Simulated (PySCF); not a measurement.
# UB2PLYP/SBKJC (core potential) run of SnH3 (SMILES [SnH3])

What is the energy change on altering one bond length of SnH3 at UB2PLYP/SBKJC (core potential)? Input form: a Python script.

Program for the calculation: PySCF 2.14.0.

6 further runs of the same task are left out: 6 set aside as unsound or not needed.

## (1) Starting point

SnH3 has 4 atoms, charge 0, and is taken as a doublet. SMILES: `[SnH3]`. The shape is that of a PBE0-D4/def2-TZVP optimisation.

Bond lengths: Sn1–H2 1.715 Å, Sn1–H3 1.715 Å, Sn1–H4 1.715 Å. Angles: H2–Sn1–H3 109.6°, H2–Sn1–H4 109.6°, H3–Sn1–H4 109.6°.

## (2) The energy at UB2PLYP/SBKJC (core potential)

Contents of input.py:

```python
# [SnH3]
from pyscf import gto, dft, mp

molecule = gto.Mole()
molecule.atom = '''
Sn     0.529501    -0.399866    -0.513439
H      1.994039     0.020787     2.346473
H     -2.125942    -2.215137    -0.120942
H     -0.292719     2.480266    -1.750453
'''
molecule.max_memory = 1860
molecule.ecp = {'Sn': 'sbkjc'}
molecule.verbose = 3
molecule.spin = 1
molecule.unit = 'bohr'
molecule.basis = 'sbkjc'
molecule.build()

mf = dft.UKS(molecule, xc='0.53*HF + 0.47*B88, 0.73*LYP')
mf.grids.level = 5
mf.conv_tol = 1e-10
mf.kernel()
if not mf.converged:
    mf = mf.newton().run(mf.mo_coeff, mf.mo_occ)

pt = mp.MP2(mf).run()
etot = mf.e_tot + 0.27 * pt.e_corr
print('PT2 part  %.8f' % (0.27 * pt.e_corr))
print(f'total energy: {etot:.8f} hartree')
```

Command:

```sh
$ OMP_NUM_THREADS=1 python input.py
```

What it wrote:

```text
WARN: HOMO -0.116105224723019 >= LUMO -0.11610522472302

converged SCF energy = -5.05263685885134  <S^2> = 0.75066745  2S+1 = 2.0006673
E(UMP2) = -5.10699398525085  E_corr = -0.054357126399511
E(SCS-UMP2) = -5.11583385357269  E_corr = -0.0631969947213482
PT2 part  -0.01467642
total energy: -5.06731328 hartree
```

Wall time 2.1 s (1 thread of Arm Neoverse V2, shared host); peak memory 0.17 GiB.

## (3) The distorted shape

Contents of input.py:

```python
from pyscf import gto, dft, mp

mol = gto.M(
    atom='''
Sn   0.982822   0.268715  -0.375553
H    1.757822   0.491315   1.137847
H   -1.125000  -1.172200  -0.064000
H    0.547722   1.792815  -1.030153
''',
    ecp={'Sn': 'sbkjc'},
    max_memory=1860,
    basis='sbkjc',
    verbose=3,
    charge=0,
    spin=1,
)

calc0 = dft.UKS(mol, xc='0.53*HF + 0.47*B88, 0.73*LYP')
calc0.grids.level = 5
calc0.conv_tol = 1e-10
calc0.kernel()
if not calc0.converged:
    calc0 = calc0.newton().run(calc0.mo_coeff, calc0.mo_occ)

pt = mp.MP2(calc0).run()
etot = calc0.e_tot + 0.27 * pt.e_corr
print('PT2 part  %.8f' % (0.27 * pt.e_corr))
print('E(%s) = %.9f' % ('B2PLYP', etot))
```

Command:

```sh
$ OMP_NUM_THREADS=1 python input.py
```

What it wrote:

```text
converged SCF energy = -4.98855082024532  <S^2> = 0.9068594  2S+1 = 2.151148
E(UMP2) = -5.04357677960723  E_corr = -0.0550259593619149
E(SCS-UMP2) = -5.05257460504294  E_corr = -0.0640237847976218
PT2 part  -0.01485701
E(B2PLYP) = -5.003407829
```

Wall time 2.6 s (1 thread of Arm Neoverse V2, shared host); peak memory 0.17 GiB.

## (4) Summary of results

Level: UB2PLYP/SBKJC (core potential).

| quantity | value |
| --- | --- |
| first shape: total energy | -5.06731 Eh |
| first shape: dipole moment (SCF part) | 0.16 D |
| first shape: HOMO energy (SCF part's orbitals) (highest over α and β) | -6.90 eV |
| first shape: LUMO energy (SCF part's orbitals) (lowest over α and β) | -1.83 eV |
| first shape: ⟨S²⟩ | 0.751 |
| distorted shape: total energy | -5.00341 Eh |
| distorted shape: dipole moment (SCF part) | 1.41 D |
| distorted shape: HOMO energy (SCF part's orbitals) (highest over α and β) | -7.14 eV |
| distorted shape: LUMO energy (SCF part's orbitals) (lowest over α and β) | -2.22 eV |
| distorted shape: ⟨S²⟩ | 0.907 |
| energy change with the Sn1–H3 bond stretched from 1.715 to 2.572 Å | 1.739 eV |

What this shows: With the Sn1–H3 bond stretched from 1.715 to 2.572 Å the energy rises by 1.74 eV (40 kcal/mol). The first shape isn't relaxed at this level, so the change isn't measured from a minimum. Mulliken charges (first shape) run from -0.12 on H4 to +0.35 on Sn1. ⟨S²⟩ (distorted shape) is 0.91 where a pure doublet has 0.75: the reference is spin-contaminated.
